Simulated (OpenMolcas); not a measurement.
# Ni²⁺ among point charges: CASSCF and CASPT2 levels and susceptibility

Aim: the splitting of the states of Ni²⁺ in the field of 5 point charges, its lowest levels with spin-orbit coupling and its magnetic susceptibility.

The numbers are computed with OpenMolcas 26.06 (state-averaged CASSCF and CASPT2, spin-orbit coupling by RASSI with atomic mean-field integrals), except any that are marked as measured or tabulated.

## 1. The atom as given

| Quantity | Value |
| --- | --- |
| Species | Ni²⁺ (nickel, Z = 28, 26 electrons) |
| Basis | ANO-RCC-VTZP [6s5p3d2f1g], 59 functions |
| Scalar Hamiltonian | DKH2, point nucleus |
| Inactive shells | 1s 2s 2p 3s 3p |
| Active space | 8 electrons in 5 orbitals (3d) |
| Some configurations of this space | 3d8 |
| Orbitals | optimised for each spin and parity, averaged over all roots |

The outer shells:

3d8
```
3d [↑↓][↑↓][↑↓][↑ ][↑ ]
```

The ion sits among 5 point charges of -1.2 e arranged as a square pyramid (C4v), 1.88 Å from the ion, with the axial distance 2.181 Å.

The work runs as a chain of OpenMolcas steps in one folder; each step below is one input file. Labels, J, g values, rates, χT and fits are worked out afterwards by a script from the matrices that RASSI stores.

## 2. One- and two-electron integrals

File a.inp:

```
&GATEWAY
Coord
1

Ni 0.0 0.0 0.0
Basis=ANO-RCC-VTZP
Group=NoSym
NoMove
AngMom=0.0 0.0 0.0
AMFI
XField
5 Angstrom 0
1.880000 0.000000 0.000000 -1.200000
0.000000 1.880000 0.000000 -1.200000
-1.880000 0.000000 0.000000 -1.200000
0.000000 -1.880000 0.000000 -1.200000
0.000000 0.000000 2.180800 -1.200000
&SEWARD
```

The run is started by

```
$ OMP_NUM_THREADS=1 MOLCAS_MEM=1689 MOLCAS_PROJECT=a pymolcas a.inp > a.log
```

Log:

```text
Basis set label: NI.ANO-RCC...6S5P3D2F1G.

      Electronic valence basis set:
      ------------------
      Associated Effective Charge  28.000000 au
      Associated Actual Charge     28.000000 au
      Nuclear Model: Point charge

      Shell  nPrim  nBasis  Cartesian Spherical Contaminant
         s      21       6        X
         p      15       5        X
         d      10       3                 X
         f       6       2                 X
         g       4       1                 X
                  Relativistic Douglas-Kroll-Hess integrals:
                    - DKH order of Hamiltonian: 2
                    - DKH order of Properties : 0
                  Atomic mean-field integrals
```

## 3. Reference wave functions, triplets, 10 roots

File a.inp:

```
&RASSCF
FileOrb=start.orb
Symmetry=1
Spin=3
nActEl=8 0 0
Inactive=9
Ras2=5
CIRoot=10 10 1
SDav=10
CIMx=300
Iter=120 100
PrWF=0.3
OrbListing=Nothing
MaxOrb=0
>>> COPY $Project.JobIph JOB001
```

start.orb holds the contracted functions of the basis, ordered by shell, or the orbitals of the step before.

Log, cut to the lines that bear on the results:

```text
[...]
      Number of active orbitals                  5
[...]
      Spin quantum number                      1.0
[...]
      Active orbitals                            5
[...]
      Number of CSFs                            10
      Number of root(s) required                10
[...]
      Convergence after 12 iterations
[...]
      Natural orbitals and occupation numbers for root  1
      sym 1:   1.832778   1.167222   2.000000   1.832778   1.167222
      Natural orbitals and occupation numbers for root  2
      sym 1:   1.832778   2.000000   1.167222   1.167222   1.832778
      Natural orbitals and occupation numbers for root  3
      sym 1:   2.000000   2.000000   1.000000   2.000000   1.000000
::    RASSCF root number  1 Total energy:  -1521.52200520
::    RASSCF root number  2 Total energy:  -1521.52200520
::    RASSCF root number  3 Total energy:  -1521.52173922
[...]
::    RASSCF root number  7 Total energy:  -1521.50756581
::    RASSCF root number  8 Total energy:  -1521.43760646
::    RASSCF root number  9 Total energy:  -1521.41103823
::    RASSCF root number 10 Total energy:  -1521.41103823
```

## 4. Reference wave functions, singlets, 15 roots

File a.inp:

```
&RASSCF
FileOrb=start.orb
Symmetry=1
Spin=1
nActEl=8 0 0
Inactive=9
Ras2=5
CIRoot=15 15 1
SDav=15
CIMx=300
Iter=120 100
PrWF=0.3
OrbListing=Nothing
MaxOrb=0
>>> COPY $Project.JobIph JOB002
```

Log, cut to the lines that bear on the results:

```text
[...]
      Number of active orbitals                  5
[...]
      Spin quantum number                      0.0
[...]
      Active orbitals                            5
[...]
      Number of CSFs                            15
      Number of root(s) required                15
[...]
      Convergence after  8 iterations
[...]
      Natural orbitals and occupation numbers for root  1
      sym 1:   1.862754   1.862754   1.728131   1.767594   0.778768
      Natural orbitals and occupation numbers for root  2
      sym 1:   1.648181   2.000000   1.351819   1.648181   1.351819
      Natural orbitals and occupation numbers for root  3
      sym 1:   1.648181   2.000000   1.351819   1.648181   1.351819
::    RASSCF root number  1 Total energy:  -1521.45238043
::    RASSCF root number  2 Total energy:  -1521.44314061
::    RASSCF root number  3 Total energy:  -1521.44314061
[...]
::    RASSCF root number 12 Total energy:  -1521.37897834
::    RASSCF root number 13 Total energy:  -1521.37897834
::    RASSCF root number 14 Total energy:  -1521.37681967
::    RASSCF root number 15 Total energy:  -1521.22492813
```

## 5. State interaction with spin-orbit coupling

File a.inp:

```
&RASSI
NrOfJobIphs=2 10 15
1 2 3 4 5 6 7 8 9 10
1 2 3 4 5 6 7 8 9 10 11 12 13 14 15
IphNames
JOB001
JOB002
EJob
SpinOrbit
DIPRint=1.0
SOCoupling=1000.0
Subsets=2
Property=9
'ANGMOM' 1 'ANGMOM' 2 'ANGMOM' 3 'MLTPL  1' 1 'MLTPL  1' 2 'MLTPL  1' 3
'AMFI' 1 'AMFI' 2 'AMFI' 3
SOProperty=3
'ANGMOM' 1 'ANGMOM' 2 'ANGMOM' 3
```

Log, cut to the lines that bear on the results:

```text
SPIN-FREE ENERGIES:
  (Shifted by EMIN (a.u.) =      -1521.5220051968)
 SF State       Relative EMIN(au)   Rel lowest level(eV)    D:o, cm**(-1)      L_eff
     1             0.0000000000        0.0000000000              0.0000         3.0
     2             0.0000000000        0.0000000000              0.0000         3.0
     3             0.0002659740        0.0072375217             58.3745         3.0
     4             0.0118320838        0.3219674034           2596.8422         2.9
     5             0.0126311163        0.3437101845           2772.2096         3.0
     6             0.0144393913        0.3929158533           3169.0801         3.0
     7             0.0144393913        0.3929158533           3169.0801         3.0
    11             0.0696247623        1.8945862987          15280.8690         2.3
    12             0.0788645882        2.1460147701          17308.7764         2.1
    13             0.0788645882        2.1460147701          17308.7764         2.1
[...]
Eigenvalues of complex Hamiltonian:
   -----------------------------------
  (Shifted by EMIN (a.u.) =      -1521.5220051968)
 SO State       Relative EMIN(au)   Rel lowest level(eV)    D:o, cm**(-1)     J-value
     1            -0.0041235064        0.0000000000              0.0000         1.8
     2            -0.0039720576        0.0041211331             33.2392         1.7
     3            -0.0031034801        0.0277563287            223.8699         3.0
     4            -0.0031034801        0.0277563287            223.8699         3.0
     5            -0.0026704111        0.0395407370            318.9176         3.3
     6             0.0023080941        0.1750127647           1411.5731         1.6
     7             0.0023080941        0.1750127647           1411.5731         1.6
     8             0.0030347061        0.1947848841           1571.0460         2.1
     9             0.0057149482        0.2677179883           2159.2912         1.1
    10             0.0083981300        0.3407310856           2748.1815         3.8
    11             0.0087840766        0.3512332262           2832.8870         3.6
[...]
```

These steps: 6.1 s of run time, 1 thread of Arm Neoverse V1, shared host.

States without spin-orbit coupling:

```
  state  degeneracy  E (cm-1)  free-ion L (%)
triplet           2         0          F (99)
triplet           1        58         F (100)
triplet           1      2597          F (92)
triplet           1      2772         F (100)
triplet           2      3169          F (99)
singlet           1     15281          D (88)
singlet           2     17309          D (96)
singlet           1     18105          D (93)
triplet           1     18523          P (92)
singlet           1     19984          D (97)
singlet           1     21046         G (100)
singlet           1     21665          G (90)
triplet           2     24354          P (98)
singlet           2     26268          G (98)
singlet           1     29554          G (93)
singlet           1     30099          G (97)
singlet           2     31391          G (98)
singlet           1     31865          G (98)
singlet           1     65201          S (99)
```

With spin-orbit coupling:

```tsv
E (cm-1)	Degeneracy	2S+1	g
0.0	1	3	
33.2	1	3	
223.9	2	3	0.00 0.00 5.06
318.9	1	3	
1412	2	3	0.00 0.00 5.10
1571	1	3	
2159	1	3	
2748	1	3	
2833	2	3	0.00 0.00 1.09
2903	1	3	
3702	2	3	0.00 0.00 0.24
4060	1	3	
4262	1	3	
4761	1	3	
4842	2	3	0.00 0.00 0.83
4919	1	3	
16147	1	1	
17868	2	1	0.00 0.00 2.29
18940	1	1	
19493	1	3	
19788	2	3	0.00 0.00 3.57
20716	1	1	
21972	1	1	
22599	1	1
```

Principal g values are given for doublets only; a zero marks a field direction without first-order Zeeman splitting.

Powder χT (cm³ K/mol): 0.24 at 2 K, 0.59 at 5 K, 1.16 at 10 K, 1.99 at 20 K, 2.79 at 50 K, 3.15 at 100 K, 3.28 at 150 K, 3.33 at 200 K, 3.35 at 250 K, 3.36 at 300 K.

Orbitals of the lowest block (energies include the constant potential of the surroundings):

```
shell     space  energy (hartree)  mean occupation  ⟨r²⟩ (bohr²)
   1s  inactive         -307.8829            2.000       0.00389
   2s  inactive          -37.7208            2.000        0.0700
   2p  inactive          -32.1868            6.000        0.0566
   3s  inactive           -4.0915            2.000         0.633
   3p  inactive           -2.3982            6.000         0.717
   3d      RAS2                              8.000          1.21
```

## 6. CASPT2: IPEA 0.25, imaginary shift 0.1 (closed shells correlated: 3s 3p)

File a.inp:

```
>>> COPY JOB001 $Project.JobIph
&CASPT2
Multistate=10 1 2 3 4 5 6 7 8 9 10
NoMult
Frozen=5
IPEA=0.25
Imaginary=0.1
MaxIter=60
WThr=0.0 0.3 0.05
PrWF=0.5
NoMix
>>> COPY JOB002 $Project.JobIph
&CASPT2
Multistate=15 1 2 3 4 5 6 7 8 9 10 11 12 13 14 15
NoMult
Frozen=5
IPEA=0.25
Imaginary=0.1
MaxIter=60
WThr=0.0 0.3 0.05
PrWF=0.5
NoMix
```

Log, cut to the lines that bear on the results:

```text
[...]
      Active orbitals                            5
[...]
      E2 (Variational):          -0.6379738912
      Total energy:           -1522.1599790879
[...]
::    CASPT2 Root  1     Total energy:  -1522.15997909
::    CASPT2 Root  2     Total energy:  -1522.15997909
[...]
::    CASPT2 Root 12     Total energy:  -1522.02586559
::    CASPT2 Root 13     Total energy:  -1522.02586560
::    CASPT2 Root 14     Total energy:  -1522.02314381
::    CASPT2 Root 15     Total energy:  -1521.91130213
```

This run: 5.5 s of run time, 1 thread of Arm Neoverse V1, shared host.

SS-CASPT2: lowest energy less the reference's lowest, -0.6380 hartree; reference weights 0.923 to 0.933.

Spin-free states:

```
  state  degeneracy  E (cm-1)  free-ion L (%)
triplet           2         0          F (99)
triplet           1      1049         F (100)
triplet           1      2114          F (92)
triplet           2      3763          F (99)
triplet           1      4231         F (100)
singlet           1     11677          D (88)
singlet           2     13608          D (96)
triplet           1     14759          P (92)
singlet           1     15331          D (93)
singlet           1     17384          D (97)
singlet           1     18018         G (100)
singlet           1     19319          G (90)
triplet           2     21428          P (98)
singlet           2     22660          G (98)
singlet           1     26746          G (93)
singlet           1     27124          G (97)
singlet           2     29435          G (98)
singlet           1     30032          G (98)
singlet           1     54578          S (99)
```

With spin-orbit coupling:

```
E (cm-1)  Degeneracy  2S+1               g
       0           1     3                
      42           1     3                
     570           2     3  0.00 0.00 4.56
     880           1     3                
    1590           1     3                
    2070           2     3  0.00 0.00 5.24
    2520           1     3                
    2590           1     3                
    2760           2     3  0.00 0.00 2.89
    3910           1     3                
    4460           2     3  0.00 0.00 0.03
    4650           1     3                
    4850           1     3                
    5220           1     3                
    5700           2     3  0.00 0.00 1.11
    5790           1     3                
   12590           1     1                
   14190           2     1  0.00 0.00 2.32
   15740           1     3                
   16050           2     3  0.00 0.00 3.53
   16190           1     1                
   18110           1     1                
   18950           1     1                
   20260           1     1
```

Powder χT (cm³ K/mol): 0.18 at 2 K, 0.45 at 5 K, 0.89 at 10 K, 1.63 at 20 K, 2.47 at 50 K, 2.79 at 100 K, 2.94 at 150 K, 3.04 at 200 K, 3.12 at 250 K, 3.17 at 300 K.

## 7. The methods side by side

A. CASSCF
B. SS-CASPT2, IPEA 0.25, imaginary shift 0.1 (closed shells correlated: 3s 3p)

```
method  ground state  first state of that spin (cm-1)  first gap with spin-orbit (cm-1)  χT at 300 K
     A       triplet                    triplet 58.37                              33.2         3.36
     B       triplet                     triplet 1049                              41.9         3.17
```

## 8. Results

| quantity | value |
| --- | --- |
| method | SS-CASPT2, IPEA 0.25, imaginary shift 0.1 (closed shells correlated: 3s 3p) |
| spin-free ground state | triplet, 2-fold in its orbital part |
| first state of the same spin within the active space | triplet at 1050 cm⁻¹ |
| lowest level | 1-fold |
| next level | 41.9 cm⁻¹ |
| χT at 300 K | 3.17 cm³ K/mol |
| effective moment at 300 K | 5.03 μB |

Cost by method:

```
                                              method  time of its own steps  time with the reference
                                           A. CASSCF                  6.1 s                    6.1 s
B. SS-CASPT2, IPEA 0.25, imaginary shift 0.1, +3s 3p                  5.5 s                     12 s
```

Times are of one thread on a shared host.

What this shows: The spin-free ground state (triplet) comes to 99 % from free-ion F terms and keeps the highest spin of the shell. χT at 300 K is 3.17, against 1.00 cm³ K/mol for the spin alone, so orbital moment adds to it. The field of point charges can differ much from that of real complexes. This is an electrostatic model: the charges have no orbitals.
